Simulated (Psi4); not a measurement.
# PBE0/def2-SVP run of VOF3 (SMILES [O]=[V]([F])([F])[F]), part 2 of 2

Psi4 1.11.

## 3. The triplet: energy and gradient at UPBE0/def2-SVP

Contents of input.in:

```
memory 1.6 GB

molecule {
  0 3
  O      0.574800    -0.876700     1.160600
  V      0.016300    -0.024400     0.004800
  F     -1.387400     0.785400     0.556800
  F     -0.367300    -1.064100    -1.300000
  F      1.213500     1.106100    -0.463600
  symmetry c1
}

set globals {
  basis def2-SVP
  reference uks
  puream true
  e_convergence 1e-09
  d_convergence 1e-08
  scf_type pk
  dft_radial_points 99
  dft_spherical_points 590
  maxiter 200
}

e, wfn = gradient("pbe0", return_wfn=True)
oeprop(wfn, "MAYER_INDICES", "QUADRUPOLE", "WIBERG_LOWDIN_INDICES", title="PBE0")
```

The run is started by

```bash
psi4 -i input.in -o input.out -n 1
```

input.out:

```text
Psi4 1.11 release

gradient() will perform analytic gradient computation.

   => Loading Basis Set <=

    Name: DEF2-SVP
    Role: ORBITAL
    Keyword: BASIS

         ---------------------------------------------------------
                                   SCF
                              UKS Reference
                        1 Threads,   1525 MiB Core
         ---------------------------------------------------------

  ==> Geometry <==

    Molecular point group: c1
    Full point group: C1

    Geometry (in Angstrom), charge = 0, multiplicity = 3:

       Center              X                  Y                   Z               Mass
    ------------   -----------------  -----------------  -----------------  -----------------
         O            0.576879108234    -0.880359240250     1.193835765315    15.994914619570
         V            0.018379108234    -0.028059240250     0.038035765315    50.943957040000
         F           -1.385320891766     0.781740759750     0.590035765315    18.998403162730
         F           -0.365220891766    -1.067759240250    -1.266764234685    18.998403162730
         F            1.215579108234     1.102440759750    -0.430364234685    18.998403162730

  Running in c1 symmetry.

  Rotational constants: A =      0.13011  B =      0.13010  C =      0.11220 [cm^-1]
  Rotational constants: A =   3900.59916  B =   3900.36278  C =   3363.54638 [MHz]
  Nuclear repulsion =  344.146384028911825

  Charge       = 0
  Multiplicity = 3
  Electrons    = 58
  Nalpha       = 30
  Nbeta        = 28

  ==> Algorithm <==

  SCF Algorithm Type is PK.
  DIIS enabled.
  MOM disabled.
  Fractional occupation disabled.
  Guess Type is SAD.
  Energy threshold   = 1.00e-09
  Density threshold  = 1.00e-08
  Integral threshold = 1.00e-12

  ==> Primary Basis <==

  Basis Set: DEF2-SVP
    Blend: DEF2-SVP
    Number of shells: 35
    Number of basis functions: 87
    Number of Cartesian functions: 96
    Spherical Harmonics?: true
    Max angular momentum: 3

  ==> DFT Potential <==

   => LibXC <=

    Version 7.1.2

   => Composite Functional: PBE0 <=

    PBE0 Hyb-GGA Exchange-Correlation Functional

    Deriv               =              1
    GGA                 =           TRUE
    Meta                =          FALSE

    Exchange Hybrid     =           TRUE
    MP2 Hybrid          =          FALSE

   => Exchange Functionals <=

    0.7500   Perdew, Burke & Ernzerhof

   => Exact (HF) Exchange <=

    0.2500               HF

   => Correlation Functionals <=

    1.0000   Perdew, Burke & Ernzerhof

   => LibXC Density Thresholds  <==

    XC_HYB_GGA_XC_PBEH:  1.00E-15

   => Molecular Quadrature <=

    Radial Scheme          =       TREUTLER
    Pruning Scheme         =           NONE
    Nuclear Scheme         =       TREUTLER

    Blocking Scheme        =         OCTREE
    BS radius alpha        =              1
    Pruning alpha          =              1
    Radial Points          =             99
    Spherical Points       =            590
    Total Points           =         282784
    Total Blocks           =           2148
    Max Points             =            256
    Max Functions          =             84
    Weights Tolerance      =       1.00E-15

  ==> Integral Setup <==

  Using in-core PK algorithm.
   Calculation information:
      Number of atoms:                   5
      Number of AO shells:              35
      Number of primitives:             77
      Number of atomic orbitals:        96
      Number of basis functions:        87

      Integral cutoff                 1.00e-12
      Number of threads:                 1

  Performing in-core PK
  Using 14657412 doubles for integral storage.
  We computed 169203 shell quartets total.
  Whereas there are 198765 unique shell quartets.

  ==> DiskJK: Disk-Based J/K Matrices <==

    J tasked:                  Yes
    K tasked:                  Yes
    wK tasked:                  No
    Memory [MiB]:              637
    Schwarz Cutoff:          1E-12

  Cached 100.0% of DFT collocation blocks in 0.495 [GiB].

  Minimum eigenvalue in the overlap matrix is 2.3874397831E-02.
  Reciprocal condition number of the overlap matrix is 7.3348883435E-03.
    Using symmetric orthogonalization.

  ==> Pre-Iterations <==

  SCF Guess: Superposition of Atomic Densities via on-the-fly atomic UHF (no occupation information).

   -------------------------
    Irrep   Nso     Nmo
   -------------------------
     A         87      87
   -------------------------
    Total      87      87
   -------------------------

  ==> Iterations <==

                        Total Energy        Delta E     RMS |[F,P]|

   @UKS iter SAD: -1316.89364685438181   -1.31689e+03   0.00000e+00
   @UKS iter   1: -1317.66950275689396   -7.75856e-01   6.94706e-03 DIIS/ADIIS
   @UKS iter   2: -1316.99911398162590    6.70389e-01   1.79238e-02 DIIS/ADIIS
   @UKS iter   3: -1317.78002379658687   -7.80910e-01   2.53521e-03 DIIS/ADIIS
   @UKS iter   4: -1317.79940258797706   -1.93788e-02   9.45953e-04 DIIS/ADIIS
   @UKS iter   5: -1317.80195450626888   -2.55192e-03   5.91697e-04 DIIS/ADIIS
   @UKS iter   6: -1317.80324133244585   -1.28683e-03   1.15680e-04 DIIS/ADIIS
   @UKS iter   7: -1317.80348877127790   -2.47439e-04   7.26615e-05 DIIS
   @UKS iter   8: -1317.80352931942116   -4.05481e-05   6.07096e-05 DIIS
   @UKS iter   9: -1317.80355712001165   -2.78006e-05   2.89362e-05 DIIS
[... 1 line left out ...]
   @UKS iter  40: -1317.80356548559917    8.79936e-11   6.94836e-08 DIIS
   @UKS iter  41: -1317.80356548562804   -2.88765e-11   6.97051e-08 DIIS
   @UKS iter  42: -1317.80356548563896   -1.09139e-11   6.93177e-08 DIIS
   @UKS iter  43: -1317.80356548533905    2.99906e-10   6.99759e-08 DIIS
   @UKS iter  44: -1317.80356548477130    5.67752e-10   6.25718e-08 DIIS
   @UKS iter  45: -1317.80356548390364    8.67658e-10   5.45091e-08 DIIS
   @UKS iter  46: -1317.80356548337932    5.24324e-10   4.39033e-08 DIIS
   @UKS iter  47: -1317.80356548379427   -4.14957e-10   2.94253e-08 DIIS
   @UKS iter  48: -1317.80356548405780   -2.63526e-10   1.28998e-08 DIIS
   @UKS iter  49: -1317.80356548407485   -1.70530e-11   8.14033e-09 DIIS
  Energy and wave function converged.
[... 8 lines left out ...]
   @Spin Contamination Metric:   7.867482066E-03
   @S^2 Expected:                2.000000000E+00
   @S^2 Observed:                2.007867482E+00
   @S   Expected:                1.000000000E+00
   @S   Observed:                1.000000000E+00
[... 37 lines left out ...]
    Final Occupation by Irrep:
[... 6 lines left out ...]
  @UKS Final Energy: -1317.80356548407485
[... 3 lines left out ...]
    Nuclear Repulsion Energy =            344.1463840289118252
    One-Electron Energy =               -2501.0799727407184037
    Two-Electron Energy =                 903.2300403451820330
    DFT Exchange-Correlation Energy =     -64.1000171174501787
    Empirical Dispersion Energy =           0.0000000000000000
    VV10 Nonlocal Energy =                  0.0000000000000000
    Total Energy =                      -1317.8035654840748521
[... 23 lines left out ...]
 Dipole X            :         -0.3599364            0.4215757            0.0616394
 Dipole Y            :          0.4554491           -0.6433307           -0.1878815
 Dipole Z            :         -0.5017318            0.8724382            0.3707063
[... 60 lines left out ...]
    Exchange Hybrid     =           TRUE
    MP2 Hybrid          =          FALSE

   => Exchange Functionals <=

    0.7500   Perdew, Burke & Ernzerhof

   => Exact (HF) Exchange <=

    0.2500               HF

   => Correlation Functionals <=

    1.0000   Perdew, Burke & Ernzerhof

   => LibXC Density Thresholds  <==

    XC_HYB_GGA_XC_PBEH:  1.00E-15

   => Molecular Quadrature <=

    Radial Scheme          =       TREUTLER
    Pruning Scheme         =           NONE
    Nuclear Scheme         =       TREUTLER

    Blocking Scheme        =         OCTREE
    BS radius alpha        =              1
    Pruning alpha          =              1
    Radial Points          =             99
    Spherical Points       =            590
    Total Points           =         282784
    Total Blocks           =           2148
    Max Points             =            256
    Max Functions          =             84
    Weights Tolerance      =       1.00E-15

  -Total Gradient:
     Atom            X                  Y                   Z
    ------   -----------------  -----------------  -----------------
       1       -0.065037011001     0.111028015403    -0.165137588520
       2        0.056775338867    -0.102264571673     0.157962904313
       3        0.012012206586    -0.003647008093    -0.013286678446
       4        0.002041935658     0.002644714760     0.012303117526
       5       -0.005604102758    -0.007850054488     0.008180807947

	total time  =          5 seconds =       0.08 minutes

Properties will be evaluated at   0.000000,   0.000000,   0.000000 [a0]

Properties computed using the PBE0 density matrix

 Multipole Moments:

 ------------------------------------------------------------------------------------
     Multipole            Electronic (a.u.)      Nuclear  (a.u.)        Total (a.u.)
 ------------------------------------------------------------------------------------

 L = 1.  Multiply by 2.5417464519 to convert [e a0] to [Debye]
 Dipole X            :         -0.3599364            0.4215757            0.0616394
 Dipole Y            :          0.4554491           -0.6433307           -0.1878815
 Dipole Z            :         -0.5017318            0.8724382            0.3707063
 Magnitude           :                                                    0.4201453

 L = 2.  Multiply by 1.3450342976 to convert [e a0^2] to [Debye ang]
 Quadrupole XX       :       -150.4710064          122.9920466          -27.4789598
 Quadrupole XY       :         -6.9993019            6.2466607           -0.7526411
 Quadrupole XZ       :          8.5839103           -8.4822331            0.1016772
[... 5 lines of this table left out ...]
 Traceless ZZ        :          7.7134304           -7.1466346            0.5667957

 ------------------------------------------------------------------------------------

  Mayer Bond Indices:

  Total Bond Index:
  Irrep: 1 Size: 5 x 5

                 1                   2                   3                   4                   5

    1     0.00000000000000     1.26651900344140     0.10329424474930     0.05815137742151     0.05813737367917
    2     1.26651900344140     0.00000000000000     0.96741392270764     0.96557146724729     0.96556626970690
    3     0.10329424474930     0.96741392270764     0.00000000000000     0.02251710912259     0.02251202737551
    4     0.05815137742151     0.96557146724729     0.02251710912259     0.00000000000000     0.02664827123211
    5     0.05813737367917     0.96556626970690     0.02251202737551     0.02664827123211     0.00000000000000

  Alpha Contribution:
  Irrep: 1 Size: 5 x 5

                 1                   2                   3                   4                   5

    1     0.00000000000000     0.65430849329539     0.02281592563285     0.02364535254881     0.02364262445391
    2     0.65430849329539     0.00000000000000     0.38992467841754     0.45418440386479     0.45420010687986
    3     0.02281592563285     0.38992467841754     0.00000000000000     0.00606337900149     0.00606535349749
    4     0.02364535254881     0.45418440386479     0.00606337900149     0.00000000000000     0.01430812183739
    5     0.02364262445391     0.45420010687986     0.00606535349749     0.01430812183739     0.00000000000000

  Beta Contribution:
  Irrep: 1 Size: 5 x 5

                 1                   2                   3                   4                   5

    1     0.00000000000000     0.61221051014601     0.08047831911645     0.03450602487270     0.03449474922527
    2     0.61221051014601     0.00000000000000     0.57748924429009     0.51138706338249     0.51136616282703
    3     0.08047831911645     0.57748924429009     0.00000000000000     0.01645373012110     0.01644667387801
    4     0.03450602487270     0.51138706338249     0.01645373012110     0.00000000000000     0.01234014939472
    5     0.03449474922527     0.51136616282703     0.01644667387801     0.01234014939472     0.00000000000000

  Atomic Valences:

 #  #
 Irrep: 1
      1:    1.486101999291383
      2:    4.165070663103227
      3:    1.115737303955034
      4:    1.072888225023493
      5:    1.072863941993684

  Wiberg Bond Indices using Orthogonal Lowdin Orbitals:

  Total Bond Index:
  Irrep: 1 Size: 5 x 5

                 1                   2                   3                   4                   5

    1     0.00000000000000     1.96879524999509     0.11172943387042     0.07094946744145     0.07093584238544
    2     1.96879524999509     0.00000000000000     1.41309861046776     1.39677581394275     1.39673515449630
    3     0.11172943387042     1.41309861046776     0.00000000000000     0.03190850287910     0.03190441392853
    4     0.07094946744145     1.39677581394275     0.03190850287910     0.00000000000000     0.03853257563340
    5     0.07093584238544     1.39673515449630     0.03190441392853     0.03853257563340     0.00000000000000

  Alpha Contribution:
  Irrep: 1 Size: 5 x 5

                 1                   2                   3                   4                   5

    1     0.00000000000000     1.03564904231994     0.03084087577783     0.02985525323248     0.02985147405650
    2     1.03564904231994     0.00000000000000     0.61814838131346     0.67372326577383     0.67372100324757
    3     0.03084087577783     0.61814838131346     0.00000000000000     0.00983958825272     0.00984266331240
    4     0.02985525323248     0.67372326577383     0.00983958825272     0.00000000000000     0.02055105162408
    5     0.02985147405650     0.67372100324757     0.00984266331240     0.02055105162408     0.00000000000000

  Beta Contribution:
  Irrep: 1 Size: 5 x 5

                 1                   2                   3                   4                   5

    1     0.00000000000000     0.93314620767515     0.08088855809259     0.04109421420897     0.04108436832895
    2     0.93314620767515     0.00000000000000     0.79495022915430     0.72305254816893     0.72301415124873
    3     0.08088855809259     0.79495022915430     0.00000000000000     0.02206891462638     0.02206175061613
    4     0.04109421420897     0.72305254816893     0.02206891462638     0.00000000000000     0.01798152400932
    5     0.04108436832895     0.72301415124873     0.02206175061613     0.01798152400932     0.00000000000000

  Atomic Valences:

 #  #
 Irrep: 1
      1:    2.222409993692396
      2:    6.175404828901899
      3:    1.588640961145813
      4:    1.538166359896709
      5:    1.538107986443676

    Psi4 run time: 0:00:38.97
```

Run time: 40 s. Hardware: 1 thread of Intel Xeon 6975P-C (Granite Rapids), shared host; peak memory 0.83 GiB.

## 4. Results

The summary covers parts 1 to 2.

Level: PBE0/def2-SVP.

| quantity | value |
| --- | --- |
| singlet: total energy | -1317.95144 Eh |
| singlet: dipole moment | 0.27 D |
| singlet: HOMO energy | -11.41 eV |
| singlet: LUMO energy | -4.15 eV |
| singlet: HOMO–LUMO gap | 7.26 eV |
| triplet: total energy | -1317.80357 Eh |
| triplet: dipole moment | 1.07 D |
| triplet: HOMO energy (highest over α and β) | -7.27 eV |
| triplet: ⟨S²⟩ | 2.008 |
| triplet: largest force on an atom | 10.765 eV/Å |
| vertical energy of the triplet above the singlet | 4.024 eV |

At this shape the triplet lies 4.02 eV (388 kJ/mol) above the singlet.
